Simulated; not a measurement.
# As2S3 (As2S3, deposited cell): the cost of one run

Computed with an electronic-structure code (DFT PBEsol+D3(BJ), scalar-relativistic, plane waves, PAW, unless a step's input says otherwise).

## (1) The structure to begin with

Symmetry: P2_1/c, No. 14, monoclinic system. Conventional cell: a = 4.256 Å, b = 9.577 Å, c = 12.191 Å, α = 90.00°, β = 109.75°, γ = 90.00°. As (site symmetry 1) is surrounded by 3 S at 2.27 to 2.29 Å. As (site symmetry 1) has 3 S at 2.24 to 2.31 Å in its first shell of neighbours. S (site symmetry 1) is surrounded by 2 As at 2.24 to 2.29 Å. S (site symmetry 1) has 2 As at 2.27 to 2.29 Å in its first shell of neighbours. Around S (site symmetry 1) lie 2 As at 2.29 to 2.31 Å.

Coordinates:

```
CELL_PARAMETERS angstrom
4.25600 0.00000 0.00000
0.00000 9.57700 0.00000
-4.11982 0.00000 11.47419
ATOMIC_POSITIONS crystal
As 0.40195 0.19171 0.26469
As 0.59805 0.69171 0.23531
As 0.59805 0.80829 0.73531
As 0.40195 0.30829 0.76469
As 0.12605 0.32122 0.48677
As 0.87395 0.82122 0.01323
As 0.87395 0.67878 0.51323
As 0.12605 0.17878 0.98677
S 0.89340 0.12128 0.40151
S 0.10660 0.62128 0.09849
S 0.10660 0.87872 0.59849
S 0.89340 0.37872 0.90151
S 0.33728 0.39723 0.34738
S 0.66272 0.89723 0.15262
S 0.66272 0.60277 0.65262
S 0.33728 0.10277 0.84738
S 0.56338 0.29354 0.12234
S 0.43662 0.79354 0.37766
S 0.43662 0.70646 0.87766
S 0.56338 0.20646 0.62234
```

The structure rests on an entry of the Crystallography Open Database; cell or positions may have been set otherwise for this series.

## (2) Cell and atoms relaxed at 0 GPa

The input, input.yaml:

```yaml
crystal:
  lattice:
    - [4.256, 0.0, 0.0]
    - [0.0, 9.577, 0.0]
    - [-4.1198151556, 0.0, 11.4741918534]
  atoms:
    - { symbol: As, position: [0.40195, 0.19171, 0.26469] }
    - { symbol: As, position: [0.59805, 0.69171, 0.23531] }
    - { symbol: As, position: [0.59805, 0.80829, 0.73531] }
    - { symbol: As, position: [0.40195, 0.30829, 0.76469] }
    - { symbol: As, position: [0.12605, 0.32122, 0.48677] }
    - { symbol: As, position: [0.87395, 0.82122, 0.01323] }
    - { symbol: As, position: [0.87395, 0.67878, 0.51323] }
    - { symbol: As, position: [0.12605, 0.17878, 0.98677] }
    - { symbol: S, position: [0.8934, 0.12128, 0.40151] }
    - { symbol: S, position: [0.1066, 0.62128, 0.09849] }
    - { symbol: S, position: [0.1066, 0.87872, 0.59849] }
    - { symbol: S, position: [0.8934, 0.37872, 0.90151] }
    - { symbol: S, position: [0.33728, 0.39723, 0.34738] }
    - { symbol: S, position: [0.66272, 0.89723, 0.15262] }
    - { symbol: S, position: [0.66272, 0.60277, 0.65262] }
    - { symbol: S, position: [0.33728, 0.10277, 0.84738] }
    - { symbol: S, position: [0.56338, 0.29354, 0.12234] }
    - { symbol: S, position: [0.43662, 0.79354, 0.37766] }
    - { symbol: S, position: [0.43662, 0.70646, 0.87766] }
    - { symbol: S, position: [0.56338, 0.20646, 0.62234] }
scf:
  occupations: { method: fixed }
output:
  forces: true
  stress: true
  eigenvalues: true
  write_density: true
  write_potential: true
  elf: true
  volumetric_format: npy
hamiltonian:
  xc: pbesol
  dispersion: d3bj
basis:
  ecutwfc: 420
kpoints:
  mp_grid: { grid: [4, 4, 5] }
relax:
  f_tol: 0.003
  max_steps: 60
  cell: { stress_tol: 0.02, p_target: 0 }
```

On the command line:

```bash
$ dft run input.yaml --threads 8 --pin off --max-ram 28672MiB --backend cpu --events-out ev --progress --plain --runs-dir out
```

What time and memory should one allow on 8 threads of Intel Xeon Platinum 8259CL at 2.50GHz (Skylake/Cascade Lake), shared host?

About 3.1 min, with a peak of 3.2 GiB.
